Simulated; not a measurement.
**TlBr (SMILES [Br][Tl]): PBE-QIDH/def2-TZVPPD (core potential)**

Aim: the energy change on altering one bond length of TlBr at PBE-QIDH/def2-TZVPPD (core potential), from 2 runs. 

The calculation is run with an electronic-structure code.

1 further run of the same task is left out (set aside as unsound or not needed).

## (1) Starting point

TlBr has 2 atoms, charge 0, and is taken as a singlet. SMILES: `[Br][Tl]`. The bond length is the measured one.

Bond lengths: Br1–Tl2 2.618 Å.

## (2) The energy at PBE-QIDH/def2-TZVPPD (core potential)

The input, input.yaml:

```yaml
crystal:
  periodic: [false, false, false]
  atoms:
    - {symbol: Br, position_ang: [0.000000, 0.000000, 0.000000]}
    - {symbol: Tl, position_ang: [0.000000, 0.000000, 2.618191]}
basis:
  gaussian:
    orbitals: def2-TZVPPD.json
output:
  orbitals: {seedname: orbitals}
accuracy: high
correlation:
  frozen_orbitals: {Br: 9, Tl: 4}
hamiltonian:
  xc: {name: PBE-QIDH}
```

The basis set def2-TZVPPD is read from a file made from the Basis Set Exchange's data (not shown).

On the command line:

```bash
$ dft run input.yaml --threads 1 --pin off --max-ram 3480MiB --events-out events.jsonl --progress --plain --runs-dir runs
```

The program printed:

```text
Warning: RAYON_NUM_THREADS=1 ignored (pool sized by the plan → 1); use --threads N
Functional definition: PBE-QIDH
  name "PBE-QIDH"
  parameter a = 3^(-1/3)
  parameter c = 1/3
  exchange = (1 - a)*pbe_x + a*exact_x
  correlation = (1 - c)*pbe_c + c*(mp2_os + mp2_ss)
1630 factors; integrals over basis functions are off by at most 4.5e-9 eV
mean field evaluation 1: about -74713.0474 eV, gradient 1.5e1 eV
mean field evaluation 2: about -74713.0905 eV, gradient 1.5e1 eV
mean field evaluation 4: about -74713.9871 eV, gradient 1.4e0 eV
mean field evaluation 8: about -74713.9966 eV, gradient 5.4e-2 eV
mean field evaluation 16: about -74713.9967 eV, gradient 3.3e-5 eV
mean field -74713.99665102 eV, -2745.6887339592 hartree, gradient 2.6e-8 eV, S^2 0.000000; 0 other end points of the search recorded, 0 dependent functions left out
13 core orbitals not correlated: weight in the atoms' cores, before any rotation towards them, 1.000 or more for the frozen orbitals, at most 0.000 for the correlated occupied ones
reference -74713.99665241 eV, -2745.6887340102 hartree; 15, 15 occupied and 85, 85 virtual orbitals, 1630 factors
second order -19.27106597 eV of doubles, -0.00000000 eV of singles
Total energy: -74720.42034107 eV, -2745.9248002143 hartree
```

Wall time 14 s (1 thread of Arm Neoverse V1, shared host); peak memory 0.34 GiB.

## (3) The distorted shape at the same level

The input, run.yaml:

```yaml
crystal:
  periodic: [false, false, false]
  atoms:
    - symbol: Br
      position_ang: [0.000000, 0.000000, -1.309109]
    - symbol: Tl
      position_ang: [0.000000, 0.000000, 2.618191]
basis:
  gaussian: {orbitals: def2-TZVPPD.json}
hamiltonian: {xc: {name: PBE-QIDH}}
correlation: {frozen_orbitals: {Br: 9, Tl: 4}}
accuracy: high
output: {orbitals: {seedname: orbitals}}
```

The basis set def2-TZVPPD is read from a file made from the Basis Set Exchange's data (not shown).

On the command line:

```bash
$ dft run run.yaml --threads 1 --pin off --max-ram 3480MiB --events-out events.jsonl --progress --plain --runs-dir runs
```

The program printed:

```text
Warning: RAYON_NUM_THREADS=1 ignored (pool sized by the plan → 1); use --threads N
Functional definition: PBE-QIDH
  name "PBE-QIDH"
  parameter a = 3^(-1/3)
  parameter c = 1/3
  exchange = (1 - a)*pbe_x + a*exact_x
  correlation = (1 - c)*pbe_c + c*(mp2_os + mp2_ss)
1587 factors; integrals over basis functions are off by at most 4.6e-9 eV
mean field evaluation 1: about -74710.8427 eV, gradient 1.8e1 eV
mean field evaluation 2: about -74710.8494 eV, gradient 1.8e1 eV
mean field evaluation 4: about -74712.2970 eV, gradient 1.5e0 eV
mean field evaluation 8: about -74712.3101 eV, gradient 2.0e-1 eV
mean field evaluation 16: about -74712.3102 eV, gradient 3.3e-4 eV
mean field -74712.31024079 eV, -2745.6267595262 hartree, gradient 9.9e-8 eV, S^2 0.000000; 0 other end points of the search recorded, 0 dependent functions left out
13 core orbitals not correlated: weight in the atoms' cores, before any rotation towards them, 1.000 or more for the frozen orbitals, at most 0.000 for the correlated occupied ones
reference -74712.31024213 eV, -2745.6267595756 hartree; 15, 15 occupied and 85, 85 virtual orbitals, 1587 factors
second order -18.94260260 eV of doubles, -0.00000000 eV of singles
Total energy: -74718.62444300 eV, -2745.8588021775 hartree
```

Run time: 14 s. Hardware: 1 thread of Arm Neoverse V1, shared host; peak memory 0.33 GiB.

## (4) What came out

Level: PBE-QIDH/def2-TZVPPD (core potential), 13 core orbitals frozen.

| quantity | value |
| --- | --- |
| first shape: total energy | -2745.92480 Eh |
| first shape: HOMO energy (SCF part's orbitals) | -8.75 eV |
| first shape: LUMO energy (SCF part's orbitals) | -0.58 eV |
| first shape: HOMO–LUMO gap (SCF part's orbitals) | 8.18 eV |
| distorted shape: total energy | -2745.85880 Eh |
| distorted shape: HOMO energy (SCF part's orbitals) | -7.17 eV |
| distorted shape: LUMO energy (SCF part's orbitals) | -2.01 eV |
| distorted shape: HOMO–LUMO gap (SCF part's orbitals) | 5.17 eV |
| energy change with the Br1–Tl2 bond stretched from 2.618 to 3.927 Å | 1.796 eV |

**Reading.** With the Br1–Tl2 bond stretched from 2.618 to 3.927 Å the energy rises by 1.80 eV (41 kcal/mol). The first shape isn't relaxed at this level, so the change isn't measured from a minimum.
